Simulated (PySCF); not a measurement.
# Re²⁺: excitation energies in x2c-TZVPPall

Each state of rhenium is computed at each level; their differences give the excitation energy. How far do the methods differ?

The numbers are computed with PySCF 2.14.0 (unrestricted determinants in a Gaussian basis, no spin-orbit coupling in the energies), except any that are marked as measured or tabulated.

## (1) What is computed

| Item | Value |
| --- | --- |
| Element | rhenium (Z = 75) |
| Basis | x2c-TZVPPall |
| Hamiltonian | the spin-free X2C one-electron Hamiltonian (Gaussian nucleus) |
| State 1 | Re²⁺: [Xe] 4f14 5d4 6s1, high-spin 6D determinant (an excited configuration) |
| State 2 | Re²⁺: [Xe] 4f14 5d4 6p1, one real determinant (an excited configuration) |
| Needed too, but not shown | Re²⁺ [Xe] 4f14 5d5 (6S) |
| Methods | CCSD(T) |
| Core shells frozen in the correlated runs | valence and next inner shell: [Kr] 4d10 4f14 (for Re²⁺) |

The outer shells:

Re2+ [Xe] 4f14 5d4 6s1
```
[Xe] core
4f [↑↓][↑↓][↑↓][↑↓][↑↓][↑↓][↑↓]
5d [↑ ][↑ ][↑ ][↑ ][  ]
6s [↑ ]
```

Re2+ [Xe] 4f14 5d4 6p1
```
[Xe] core
4f [↑↓][↑↓][↑↓][↑↓][↑↓][↑↓][↑↓]
5d [↑ ][↑ ][↑ ][↑ ][  ]
6p [↑ ][  ][  ]
```

The runs were made by one driver on top of PySCF. The scripts below sum up each run's settings (the driver also hands on starting orbitals that pick excited configurations, and frozen orbitals as a list rather than a count), and the logs come from the driver's own runs. The driver starts from symmetry-adapted Hartree-Fock orbitals, holds the occupation by maximum overlap and uses a logarithmic radial grid for functionals, so a plain start would take other cycles.

The integrals over 97 functions and the set-up took 21 s of CPU time.

## (2) Re²⁺ [Xe] 4f14 5d4 6s1, at CCSD(T) (valence and next inner shell)

**CCSD(T) (valence and next inner shell)**

The input, input.py:

```python
from pyscf import gto, scf, dft, mp, cc
import basis_set_exchange as bse
mol = gto.M(atom="Re 0 0 0", charge=2, spin=5, symmetry="D2h",
            basis=gto.basis.parse(bse.get_basis("x2c-TZVPPall", elements=["Re"], fmt="nwchem")),
            nucmod="G")
mf = scf.UHF(mol).sfx2c1e()
mf.irrep_nelec = {'Ag': (11, 9), 'B1g': (3, 2), 'B2g': (3, 2), 'B3g': (3, 2), 'Au': (1, 1), 'B1u': (6, 6), 'B2u': (6, 6), 'B3u': (6, 6)}
mf.kernel()
mycc = cc.CCSD(mf, frozen=30).run()
mycc.ccsd_t()
```

## (3) Re²⁺ [Xe] 4f14 5d4 6p1, at CCSD(T) (valence and next inner shell)

**CCSD(T) (valence and next inner shell)**

input.py, as its differences from that of step 2:

```diff
@@ -6,3 +6,3 @@
 mf = scf.UHF(mol).sfx2c1e()
-mf.irrep_nelec = {'Ag': (11, 9), 'B1g': (3, 2), 'B2g': (3, 2), 'B3g': (3, 2), 'Au': (1, 1), 'B1u': (6, 6), 'B2u': (6, 6), 'B3u': (6, 6)}
+mf.irrep_nelec = {'Ag': (10, 9), 'B1g': (3, 2), 'B2g': (3, 2), 'B3g': (3, 2), 'Au': (1, 1), 'B1u': (7, 6), 'B2u': (6, 6), 'B3u': (6, 6)}
 mf.kernel()
```

Q: Predict the outcome of this session.

As calculated:

| quantity | value |
| --- | --- |
| excitation energy, Re²⁺ → [Xe] 4f14 5d4 6s1 | UHF 2.790, CCSD(T) (valence and next inner shell) 2.909 eV |
| excitation energy, Re²⁺ → [Xe] 4f14 5d4 6p1 | UHF 9.559, CCSD(T) (valence and next inner shell) 10.180 eV |

Accuracy by level (over 2 differences):

```csv
method,mean absolute miss against CCSD(T) (valence and next inner shell) (eV)
UHF,0.370
MP2 (valence and next inner shell),0.046
SCS-MP2 (valence and next inner shell),0.016
CCSD (valence and next inner shell),0.003
CCSD(T) (valence and next inner shell),0.000
```

**Reading.** For the first difference the methods span 0.139 eV, from UHF (2.790) to MP2 (valence and next inner shell) (2.928). No reference value is at hand in this session. All values hold for this basis alone; no basis-set limit was taken.
